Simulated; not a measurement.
# AlO3: a trial structure relaxed, part 2 of 3

Aim: relax AlO3 from this start, TiAl3 (D0_22) type (I4/mmm, No. 139), and see where it ends.

DFT r2SCAN, scalar-relativistic, plane waves, PAW. Earlier steps stand in the parts before.

**3. A loose first relaxation**

Input file input.yaml:

```yaml
crystal:
  lattice:
    - [-1.6178156709, 1.6178156709, 3.613822018]
    - [1.6178156709, -1.6178156709, 3.613822018]
    - [1.6178156709, 1.6178156709, -3.613822018]
  atoms:
    - { symbol: Al, position: [0.0, 0.0, 0.0] }
    - { symbol: O, position: [0.5, 0.5, 0.0], spin: 0.89 }
    - { symbol: O, position: [0.25, 0.75, 0.5], spin: 1.25 }
    - { symbol: O, position: [0.75, 0.25, 0.5], spin: 1.25 }
basis:
  ecutwfc: 500
kpoints:
  mp_grid: { grid: [8, 8, 8] }
hamiltonian:
  xc: r2scan
scf:
  occupations: { method: gaussian, width: 0.1 }
  lower_state_search: "off"
output:
  forces: true
  stress: true
  eigenvalues: true
  populations: true
magnetization:
  spin_polarized: true
relax:
  adjacent_minimum: "off"
  f_tol: 0.04
  max_steps: 70
  cell: { stress_tol: 0.4 }
```

Run with:

```
> dft run input.yaml --threads 1 --pin off --max-ram 2560MiB --backend cpu --events-out ev --progress --plain --runs-dir out
```

Output:

```text
Warning: RAYON_NUM_THREADS=1 ignored (pool sized by the plan → 1); use --threads N
Engine: dft, x86_64-unknown-linux-gnu
Pseudopotentials: kind: paw
Pseudopotential: Al, paw, valence charge 3, recommended cutoff 500 eV (meta_gga), Al.paw
Pseudopotential: O, paw, valence charge 6, recommended cutoff 500 eV (meta_gga), O.paw
Functional definition: r2SCAN
  parameter k0 = 0.174
  parameter k1 = 0.065
  parameter a1 = 4.9479
  exchange = r2scan_x(k0 = k0, k1 = k1, a1 = a1)
  correlation = r2scan_c
Crystal: 4 atoms, lattice volume = 37.834 Å³
Basis set: ecut = 500 eV, 957 PW (Γ), exchange–correlation on 128×128×128 points (64 copies of the dense FFT grid, shifted against one another)
Bands: 17, of which v1, the nominal top of the filled ones, is band 11 counted from 1 (10 counted from 0)
Symmetry: 16 space group operations
Space group: I4/mmm (ITA 139), of the structure as read, at distance tolerance 3.4e-5 Å
Magnetic group: BNS 139.531 (UNI 1191), of the structure as read, at distance tolerance 3.4e-5 Å
k-points: 59 of 512
Non-local potential: Al, projectors of the file, l = 0: 2, l = 1: 2, l = 2: 1
Non-local potential: O, projectors of the file, l = 0: 2, l = 1: 2, l = 2: 1
PAW form: soft (Blöchl's): semilocal exchange-correlation on the pseudo side does not see the compensation charge
PAW frozen core: Al, regenerated for the run's functional (the file was generated under x = pbe(κ = 0.804, μ = 0.2195149727645171), c = pbe(β = 0.06672455060314922))
PAW frozen core: O, regenerated for the run's functional (the file was generated under x = pbe(κ = 0.804, μ = 0.2195149727645171), c = pbe(β = 0.06672455060314922))
PAW one-centre angular grid: Al, 302 points (default); XC on 160 Gauss nodes
PAW one-centre angular grid: O, 302 points (default); XC on 160 Gauss nodes
Initial density: superposition of atomic densities (chi_scale 0.1, normalization cell, long waves kept (reshape's long-wave potential 0.01 eV rms))
Starting moments: Σ|m| = 3.39 μB on 3 of 4 sites
Initial wavefunctions: pseudopotential atomic-orbital guess
Functional: x = r2scan, c = r2scan; τ floored in thin density (d = 2e-4 eV/Å³)
SCF iter   1: F=-2237.341007 eV  HF=-2238.783850 eV  |F-HF|=1.44e0  |Δ(HF+E_count)|=         —  Δρ=4.52e-2 (↑4.15e-2 ↓4.52e-2)  dr2=2.72e0  dr2_τ=9.29e-2  dr2_m=1.89e-1  M=2.940 μB ∫|m|=3.114 μB  β_m=0.30  ethr=3.10e-3  ⟨swp⟩=4.8  Hψ=9843  notcnv=0
preconditioner: auto → Kerker (q_TF=auto, 2.473 Å⁻¹)  [metal: Δε(μ)=0.019 eV  Ē_g=16.079 eV  σ=0.100 eV  W_gap=0.11  n_scr=10 (ndim 8)  ℏωp=27.7 eV  f_vac=0.000  D(μ)=2.20/eV (n_scr^D=14)]
spin=Collinear: Kerker preconditioning applied to the charge; magnetization (m = ρ↑ − ρ↓) channel mixes plain (no charge-response kernel on spin).
SCF iter   2: F=-2238.362607 eV  HF=-2238.661955 eV  |F-HF|=2.99e-1  |Δ(HF+E_count)|=   1.22e-1  Δρ=3.01e-2 (↑3.01e-2 ↓2.91e-2)  dr2=1.02e0  dr2_τ=1.26e-2  dr2_m=1.37e-1  M=3.000 μB ∫|m|=3.183 μB  β_m=1.00  ethr=3.10e-3  ⟨swp⟩=2.7  Hψ=4762  notcnv=0  defer=159  κ⁻¹=1.0e0(r=1)
SCF iter   3: F=-2238.620634 eV  HF=-2238.689739 eV  |F-HF|=6.91e-2  |Δ(HF+E_count)|=   2.78e-2  Δρ=2.07e-2 (↑1.63e-2 ↓2.07e-2)  dr2=4.74e-1  dr2_τ=3.00e-3  dr2_m=2.55e-2  M=3.000 μB ∫|m|=3.247 μB  β_m=1.00  ethr=3.10e-3  ⟨swp⟩=2.0  Hψ=3457  notcnv=0  defer=159  κ⁻¹=5.9e-2(r=2)
SCF iter   4: F=-2238.718684 eV  HF=-2238.666734 eV  |F-HF|=5.19e-2  |Δ(HF+E_count)|=   2.30e-2  Δρ=9.72e-3 (↑7.68e-3 ↓9.72e-3)  dr2=7.40e-2  dr2_τ=2.21e-3  dr2_m=3.12e-3  M=2.998 μB ∫|m|=3.278 μB  β_m=0.30  ethr=2.26e-3  ⟨swp⟩=3.1  Hψ=4572  notcnv=0  defer=164  κ⁻¹=5.0e-3(r=3)
SCF iter   5: F=-2238.733286 eV  HF=-2238.701778 eV  |F-HF|=3.15e-2  |Δ(HF+E_count)|=   3.50e-2  Δρ=7.10e-3 (↑4.03e-3 ↓7.10e-3)  dr2=3.23e-2  dr2_τ=5.19e-4  dr2_m=4.33e-3  M=3.000 μB ∫|m|=3.281 μB  β_m=1.00  ethr=3.52e-4  ⟨swp⟩=2.3  Hψ=3489  notcnv=0  defer=167  κ⁻¹=3.3e-3(r=4)
SCF iter   6: F=-2238.744237 eV  HF=-2238.713760 eV  |F-HF|=3.05e-2  |Δ(HF+E_count)|=   1.20e-2  Δρ=2.67e-3 (↑2.67e-3 ↓2.46e-3)  dr2=3.34e-3  dr2_τ=1.01e-4  dr2_m=1.24e-3  M=3.000 μB ∫|m|=3.294 μB  β_m=1.00  ethr=1.54e-4  ⟨swp⟩=2.4  Hψ=3950  notcnv=0  defer=167  κ⁻¹=1.2e-4(r=5)
SCF iter   7: F=-2238.746194 eV  HF=-2238.728090 eV  |F-HF|=1.81e-2  |Δ(HF+E_count)|=   1.43e-2  Δρ=2.36e-3 (↑1.74e-3 ↓2.36e-3)  dr2=3.44e-3  dr2_τ=6.64e-5  dr2_m=3.61e-4  M=3.000 μB ∫|m|=3.298 μB  β_m=1.20  ethr=1.59e-5  ⟨swp⟩=2.0  Hψ=3698  notcnv=0  defer=167
Mixer restart at iter 7: flushing history
spin-set hold released at iteration 7 (site moments contracting): the magnetisation degrees of freedom join the quasi-Newton model from the next iteration; the mixer history was flushed
SCF iter   8: F=-2238.748629 eV  HF=-2238.736550 eV  |F-HF|=1.21e-2  |Δ(HF+E_count)|=   8.46e-3  Δρ=1.85e-3 (↑1.08e-3 ↓1.85e-3)  dr2=1.60e-3  dr2_τ=1.81e-5  dr2_m=1.06e-4  M=3.000 μB ∫|m|=3.300 μB  β_m=1.20  ethr=1.59e-5  ⟨swp⟩=2.0  Hψ=3277  notcnv=0  defer=167  κ⁻¹=1.0e0(r=1)
SCF iter   9: F=-2238.749738 eV  HF=-2238.744362 eV  |F-HF|=5.38e-3  |Δ(HF+E_count)|=   7.81e-3  Δρ=1.59e-3 (↑9.70e-4 ↓1.59e-3)  dr2=1.24e-3  dr2_τ=7.48e-6  dr2_m=4.17e-5  M=3.000 μB ∫|m|=3.300 μB  β_m=1.20  ethr=7.62e-6  ⟨swp⟩=2.5  Hψ=3417  notcnv=0  defer=167  κ⁻¹=6.7e-2(r=2)
SCF iter  10: F=-2238.750391 eV  HF=-2238.747916 eV  |F-HF|=2.48e-3  |Δ(HF+E_count)|=   3.55e-3  Δρ=1.17e-3 (↑8.45e-4 ↓1.17e-3)  dr2=6.52e-4  dr2_τ=4.94e-6  dr2_m=1.20e-5  M=3.000 μB ∫|m|=3.301 μB  β_m=1.20  ethr=5.90e-6  ⟨swp⟩=2.2  Hψ=2897  notcnv=0  defer=167  κ⁻¹=5.3e-2(r=3)
SCF iter  11: F=-2238.750808 eV  HF=-2238.750694 eV  |F-HF|=1.14e-4  |Δ(HF+E_count)|=   2.78e-3  Δρ=6.08e-4 (↑5.50e-4 ↓6.08e-4)  dr2=2.05e-4  dr2_τ=2.18e-6  dr2_m=5.22e-7  M=3.000 μB ∫|m|=3.301 μB  β_m=1.20  ethr=3.11e-6  ⟨swp⟩=2.0  Hψ=3659  notcnv=0  defer=167  κ⁻¹=1.0e-2(r=4)
SCF iter  12: F=-2238.750836 eV  HF=-2238.750794 eV  |F-HF|=4.16e-5  |Δ(HF+E_count)|=   1.00e-4  Δρ=2.09e-4 (↑1.51e-4 ↓2.09e-4)  dr2=3.33e-5  dr2_τ=6.14e-7  dr2_m=2.59e-6  M=3.000 μB ∫|m|=3.300 μB  β_m=1.20  ethr=9.77e-7  ⟨swp⟩=2.0  Hψ=3572  notcnv=0  defer=167  κ⁻¹=2.6e-3(r=5)
SCF iter  13: F=-2238.750842 eV  HF=-2238.750804 eV  |F-HF|=3.79e-5  |Δ(HF+E_count)|=   1.04e-5  Δρ=7.45e-5 (↑7.45e-5 ↓7.42e-5)  dr2=5.20e-6  dr2_τ=1.57e-7  dr2_m=1.33e-7  M=3.000 μB ∫|m|=3.300 μB  β_m=1.20  ethr=1.58e-7  ⟨swp⟩=2.2  Hψ=2997  notcnv=0  defer=167  κ⁻¹=1.0e-3(r=6)
SCF iter  14: F=-2238.750845 eV  HF=-2238.750837 eV  |F-HF|=8.15e-6  |Δ(HF+E_count)|=   3.26e-5  Δρ=6.96e-5 (↑4.76e-5 ↓6.96e-5)  dr2=2.01e-6  dr2_τ=5.68e-8  dr2_m=9.19e-8  M=3.000 μB ∫|m|=3.300 μB  β_m=1.20  ethr=2.48e-8  ⟨swp⟩=2.0  Hψ=2960  notcnv=0  defer=167  κ⁻¹=2.6e-4(r=7)
SCF iter  15: F=-2238.750847 eV  HF=-2238.750845 eV  |F-HF|=2.11e-6  |Δ(HF+E_count)|=   7.46e-6  Δρ=2.34e-5 (↑1.82e-5 ↓2.34e-5)  dr2=2.10e-7  dr2_τ=6.36e-9  dr2_m=2.74e-8  M=3.000 μB ∫|m|=3.300 μB  β_m=1.20  ethr=9.59e-9  ⟨swp⟩=2.0  Hψ=3088  notcnv=0  defer=167  κ⁻¹=1.2e-4(r=8)
SCF iter  16: F=-2238.750846 eV  HF=-2238.750842 eV  |F-HF|=4.06e-6  |Δ(HF+E_count)|=   2.17e-6  Δρ=1.07e-5 (↑9.20e-6 ↓1.07e-5)  dr2=5.53e-8  dr2_τ=2.43e-9  dr2_m=4.93e-9  M=3.000 μB ∫|m|=3.300 μB  β_m=1.20  ethr=4.76e-10  ⟨swp⟩=9.2  Hψ=9973  notcnv=0  κ⁻¹=5.6e-5(r=8)
SCF iter  17: F=-2238.750847 eV  HF=-2238.750845 eV  |F-HF|=1.29e-6  |Δ(HF+E_count)|=   3.00e-6  Δρ=6.25e-6 (↑5.29e-6 ↓6.25e-6)  dr2=1.59e-8  dr2_τ=6.73e-10  dr2_m=2.26e-9  M=3.000 μB ∫|m|=3.300 μB  β_m=1.20  ethr=2.63e-10  ⟨swp⟩=4.7  Hψ=7331  notcnv=0  κ⁻¹=1.5e-5(r=8)
SCF iter  18: F=-2238.750847 eV  HF=-2238.750847 eV  |F-HF|=7.08e-8  |Δ(HF+E_count)|=   1.33e-6  Δρ=3.73e-6 (↑2.05e-6 ↓3.73e-6)  dr2=3.56e-9  dr2_τ=1.49e-10  dr2_m=4.42e-10  M=3.000 μB ∫|m|=3.300 μB  ethr=7.57e-11  ⟨swp⟩=5.0  Hψ=8001  notcnv=0
SCF 1 converged in 18 iterations: F = -2238.750847 eV  dr2 = 3.56e-9
relax step   1: F+E_penalty+E_count = -2238.75084679 eV  Δ(F+E_penalty+E_count) = +0.000e0 eV  max|allowed force component| = 6.072e-18 eV/Å  Δτ_max = 0.0000 Å  P = -19.701 GPa  Ω = 37.834 Å³  (18 SCF iters, dr2 threshold 1.00e-7 eV, accepted)
[... from here on, the SCF cycles and remarks between the steps are left out ...]
relax step   2: F+E_penalty+E_count = -2239.06971833 eV  Δ(F+E_penalty+E_count) = -3.189e-1 eV  max|allowed force component| = 4.337e-18 eV/Å  Δτ_max = 0.0000 Å  P = -6.506 GPa  Ω = 34.112 Å³  energy of the carried Pulay correction = +2.118e-3 eV  (11 SCF iters, dr2 threshold 4.00e-7 eV, accepted)
relax step   3: F+E_penalty+E_count = -2239.14270854 eV  Δ(F+E_penalty+E_count) = -7.299e-2 eV  max|allowed force component| = 1.735e-17 eV/Å  Δτ_max = 0.0000 Å  P = -1.763 GPa  Ω = 32.511 Å³  energy of the carried Pulay correction = +3.115e-3 eV  (13 SCF iters, dr2 threshold 4.00e-7 eV, accepted)
relax step   4: F+E_penalty+E_count = -2239.38579278 eV  Δ(F+E_penalty+E_count) = -2.431e-1 eV  max|allowed force component| = 4.337e-18 eV/Å  Δτ_max = 0.0000 Å  P = +11.544 GPa  Ω = 29.766 Å³  energy of the carried Pulay correction = +4.969e-3 eV  (22 SCF iters, dr2 threshold 4.00e-7 eV, accepted)
relax step   5: F+E_penalty+E_count = -2239.59038932 eV  Δ(F+E_penalty+E_count) = -2.046e-1 eV  max|allowed force component| = 1.821e-17 eV/Å  Δτ_max = 0.0000 Å  P = +35.267 GPa  Ω = 27.439 Å³  energy of the carried Pulay correction = +6.683e-3 eV  (12 SCF iters, dr2 threshold 4.00e-7 eV, accepted)
relax step   6: F+E_penalty+E_count = -2240.10964680 eV  Δ(F+E_penalty+E_count) = -5.193e-1 eV  max|allowed force component| = 6.072e-18 eV/Å  Δτ_max = 0.0000 Å  P = +23.945 GPa  Ω = 28.377 Å³  energy of the carried Pulay correction = +6.067e-3 eV  (13 SCF iters, dr2 threshold 4.00e-7 eV, accepted)
relax step   7: F+E_penalty+E_count = -2240.56745240 eV  Δ(F+E_penalty+E_count) = -4.578e-1 eV  max|allowed force component| = 9.975e-18 eV/Å  Δτ_max = 0.0000 Å  P = +15.906 GPa  Ω = 29.235 Å³  energy of the carried Pulay correction = +5.529e-3 eV  (13 SCF iters, dr2 threshold 4.00e-7 eV, accepted)
relax step   8: F+E_penalty+E_count = -2240.89641256 eV  Δ(F+E_penalty+E_count) = -3.290e-1 eV  max|allowed force component| = 6.505e-19 eV/Å  Δτ_max = 0.0000 Å  P = +13.794 GPa  Ω = 29.759 Å³  energy of the carried Pulay correction = +5.238e-3 eV  (11 SCF iters, dr2 threshold 4.00e-7 eV, accepted)
relax step   9: F+E_penalty+E_count = -2241.04402448 eV  Δ(F+E_penalty+E_count) = -1.476e-1 eV  max|allowed force component| = 6.939e-18 eV/Å  Δτ_max = 0.0000 Å  P = -1.270 GPa  Ω = 31.728 Å³  energy of the carried Pulay correction = +3.992e-3 eV  (11 SCF iters, dr2 threshold 4.00e-7 eV, accepted)
relax step  10: F+E_penalty+E_count = -2241.06663107 eV  Δ(F+E_penalty+E_count) = -2.261e-2 eV  max|allowed force component| = 3.469e-18 eV/Å  Δτ_max = 0.0000 Å  P = +0.399 GPa  Ω = 31.745 Å³  energy of the carried Pulay correction = +4.012e-3 eV  (10 SCF iters, dr2 threshold 4.00e-7 eV, accepted)
relax step  11: F+E_penalty+E_count = -2241.06666148 eV  Δ(F+E_penalty+E_count) = -3.041e-5 eV  max|allowed force component| = 6.939e-18 eV/Å  Δτ_max = 0.0000 Å  P = -0.020 GPa  Ω = 31.801 Å³  energy of the carried Pulay correction = +3.977e-3 eV  (9 SCF iters, dr2 threshold 4.00e-7 eV, accepted)
relax step  12: F+E_penalty+E_count = -2241.09525007 eV  Δ(F+E_penalty+E_count) = -2.859e-2 eV  max|allowed force component| = 6.939e-18 eV/Å  Δτ_max = 0.0000 Å  P = +1.634 GPa  Ω = 31.801 Å³  stress off target by 4.47e0 GPa  SCF on the basis re-selected at this cell (its energy is not comparable with the rows above)  (7 SCF iters)
relax step  13: F+E_penalty+E_count = -2241.09979256 eV  Δ(F+E_penalty+E_count) = -4.542e-3 eV  max|allowed force component| = 2.602e-18 eV/Å  Δτ_max = 0.0000 Å  P = -0.009 GPa  Ω = 32.142 Å³  energy of the carried Pulay correction = -1.804e-4 eV  (10 SCF iters, dr2 threshold 4.00e-7 eV, accepted)
relax step  14: F+E_penalty+E_count = -2241.09996704 eV  Δ(F+E_penalty+E_count) = -1.745e-4 eV  max|allowed force component| = 1.084e-18 eV/Å  Δτ_max = 0.0000 Å  P = +0.012 GPa  Ω = 32.171 Å³  energy of the carried Pulay correction = -1.828e-4 eV  (8 SCF iters, dr2 threshold 4.00e-7 eV, accepted)
relax step  15: F+E_penalty+E_count = -2241.10014211 eV  Δ(F+E_penalty+E_count) = -1.751e-4 eV  max|allowed force component| = 2.168e-18 eV/Å  Δτ_max = 0.0000 Å  P = +0.009 GPa  Ω = 32.171 Å³  stress off target by 3.96e-2 GPa  SCF on the basis re-selected at this cell (its energy is not comparable with the rows above)  (4 SCF iters)
basis re-selected at this cell: Δ(F+E_penalty+E_count) = -1.751e-4 eV, ΔP = -0.003 GPa vs the last step (what re-selecting the basis moved, of the pressure what is left beyond the Pulay correction that the steps carried, after the strain that the cell walked since its last selection, with what the two solves' SCF thresholds leave and, on support functions, any second-order correction that the steps lacked; it is no measure of the basis error at this ecutwfc). This SCF's stress stands 3.96e-2 GPa from its target on what of the cell is left free (relax.cell.stress_tol is 4.00e-1 GPa) and its largest allowed force component is 2.17e-18 eV/Å (relax.f_tol is 4.00e-2 eV/Å): within both
SCF converged after 4 iterations
Stability not checked: this state was not tested for a lower state beside it, because the mixer in use, unlike msr1, does not test its closes by its own steps (another_mixer; see scf.mixing.algorithm and scf.lower_state_search)
Magnetization: 0.0000 μB (10.5000 up, 10.5000 down)
Absolute magnetization: 0.0000 μB (∫|ρ↑−ρ↓|, with the PAW one-centre terms)
Spin contamination: 0.0000 ħ² per cell (⟨S²⟩ above its minimum at these occupations)
Per-site moments (μB) at R_I (Å): [(7.251608584732605e-9, 0.7814082948350933), (-1.111086968598311e-8, 0.7814082948350933), (1.0640884214253856e-7, 0.7814082948350932), (1.0640884215326714e-7, 0.7814082948350932)]
Free energy (F): -2241.100142 eV
Harris-Foulkes:  -2241.100142 eV  (|F-HF|=3.28e-8)
Internal energy: -2241.100141 eV  (E = F + TS)
E sigma→0 (E₀):  -2241.100142 eV
Entropy (-TS):   -0.000001 eV (-0.000 meV/atom)
Fermi energy:    9.733012 eV
--- Per-component energies (eV) ---
  E_band       = 5.593465
  E_kinetic    = 550.829858
  E_local      = -920.369961  (includes V_loc(G=0)·N_el)
  E_nonlocal   = 150.379505
  E_hartree    = 330.704611
  E_xc         = -256.808758
  E_vxc        = -349.005814  (∫ρ·V_xc dr)
  E_paw        = -949.447527  (= ΣΔE_a)
  E_vpaw       = -109.640899  (= ΣTr[D̂ρ^β])
  E_aug_tail   = 0.002657  (compensation charges beyond the density's cutoff)
  E_vtau       = 21.988548  (kinetic-family band-sum trace: ∫τ·v_τ [+ j·A + Jᵃ·Aᵃ] dr)
  E_ewald      = -1146.234597
  E_core_change = -0.155931  (= ΣΔE_core)
  E_smearing   = -0.000001  (= −TS)
  E_closure    = 0.000000  (closes the sum)
  Σ components = -2241.100142   (vs F -2241.100142, Δ=0.00e0)
--- Forces (eV/Å), atoms counted from 1 ---
  atom   1  Al     0.00000000     0.00000000     0.00000000
  atom   2  O      0.00000000     0.00000000    -0.00000000
  atom   3  O     -0.00000000    -0.00000000     0.00000000
  atom   4  O     -0.00000000     0.00000000     0.00000000
  max |Σ_I F_I| component: 1.73e-18 eV/Å
--- Stress (GPa, compression-positive) ---
       -0.005727       0.000000      -0.000000
        0.000000      -0.005727       0.000000
       -0.000000      -0.000000       0.039590
  P = ⅓ Tr σ = 0.0094 GPa (0.094 kbar)
--- Band table (eV; the first three rows and the last of 118) ---
  k-point 0 ↑: bands = ["-14.2811", "-12.4011", "-4.9759", "0.6011", "4.0493", "4.0493", "4.1779", "4.1779", "7.1934", "8.9641", "11.5616", "12.3360", "12.3360", "18.1324", "19.1803", "24.4590", "26.8793"]
  k-point 1 ↑: bands = ["-13.8732", "-12.0927", "-5.8794", "1.0666", "3.0486", "3.2381", "3.5599", "5.7215", "7.2691", "8.7612", "10.4914", "12.5099", "12.9496", "18.8881", "19.3178", "23.5315", "25.4459"]
  k-point 2 ↑: bands = ["-12.8218", "-11.2319", "-7.4461", "1.5339", "1.7492", "2.1425", "2.5534", "6.5962", "7.3289", "8.1284", "9.0019", "12.9448", "14.8603", "18.3650", "20.4295", "21.6814", "22.5080"]
  k-point 58 ↓: bands = ["-13.5308", "-13.3568", "-4.9834", "2.9378", "3.5806", "3.5806", "3.9653", "4.7103", "4.7103", "9.1485", "12.3358", "12.3358", "13.4884", "17.2668", "17.5111", "25.1790", "26.0067"]
--- Relaxed structure (13 steps of the walk, 13 accepted, 2 SCFs on fresh bases) ---
  F+E_penalty+E_count = -2241.10014211 eV   max|allowed force component| = 2.168e-18 eV/Å   (the final SCF, on the basis selected at the relaxed cell)
  cell:  # Å, volume = 32.1709 Å³
    - [-1.3394887373413613, 1.3394887373413613, 4.482546349168036]
    - [1.3394887373413613, -1.3394887373413613, 4.482546349168036]
    - [1.3394887373413613, 1.3394887373413613, -4.482546349168036]
  atoms:
    - { symbol: Al, position: [-9.536666419442646e-36, 2.894856226082586e-34, 2.366805667198411e-34] }
    - { symbol: O, position: [0.5, 0.5, -2.5435960361615415e-35] }
    - { symbol: O, position: [0.24999999999999997, 0.7500000000000001, 0.5000000000000001] }
    - { symbol: O, position: [0.7500000000000001, 0.24999999999999997, 0.5000000000000001] }
--- Löwdin populations: 4 sites ---
  site symbol       q [e]    m [muB]
     0     Al      1.5625    -0.0000
     1      O      6.8169    -0.0000
     2      O      6.2456     0.0000
     3      O      6.2456     0.0000
  spilling = 0.006164 (of n_electrons = 21.000000)
```

Run time: 2.1 min. Hardware: 1 thread of Intel Xeon 6975P-C (Granite Rapids), shared host; peak memory 0.63 GiB.

Step by step:

```
step  E - E(step 1) (eV/cell)  largest force component (eV/Å)  pressure (GPa)  volume (Å³)
   1                   0.0000                          0.0000          -19.70        37.83
   2                  -0.3189                          0.0000           -6.51        34.11
   3                  -0.3919                          0.0000           -1.76        32.51
   4                  -0.6349                          0.0000           11.54        29.77
   5                  -0.8395                          0.0000           35.27        27.44
   6                  -1.3588                          0.0000           23.94        28.38
   7                  -1.8166                          0.0000           15.91        29.23
   8                  -2.1456                          0.0000           13.79        29.76
   9                  -2.2932                          0.0000           -1.27        31.73
  10                  -2.3158                          0.0000            0.40        31.75
  11                  -2.3158                          0.0000           -0.02        31.80
  12                  -2.3444                          0.0000            1.63        31.80
  13                  -2.3489                          0.0000           -0.01        32.14
  14                  -2.3491                          0.0000            0.01        32.17
  15                  -2.3493                          0.0000            0.01        32.17
```

Step 1 is the start. Steps 12, 15 each repeat the geometry before them on a plane-wave basis chosen anew, so the energy can jump there without any move.

Lengths and angles in the start's conventional setting:

|  | before | after | change |
| --- | --- | --- | --- |
| a (Å) | 3.236 | 2.679 | -17.2 % |
| b (Å) | 3.236 | 2.679 | -17.2 % |
| c (Å) | 7.228 | 8.965 | +24.0 % |
| volume (Å³/atom) | 9.46 | 8.04 | -15.0 % |
| shortest distance (Å) | 2.288 | 1.894 | -17.2 % |
| space group (0.01 Å) | I4/mmm | I4/mmm | same |

The run keeps the 16 symmetry operations of the start, so it could not have lowered the symmetry.

By site:

| atom | Löwdin electrons |
| --- | --- |
| Al1 | 1.56 |
| O2 | 6.82 |
| O3 | 6.25 |
| O4 | 6.25 |

[end of part 2 of 3]
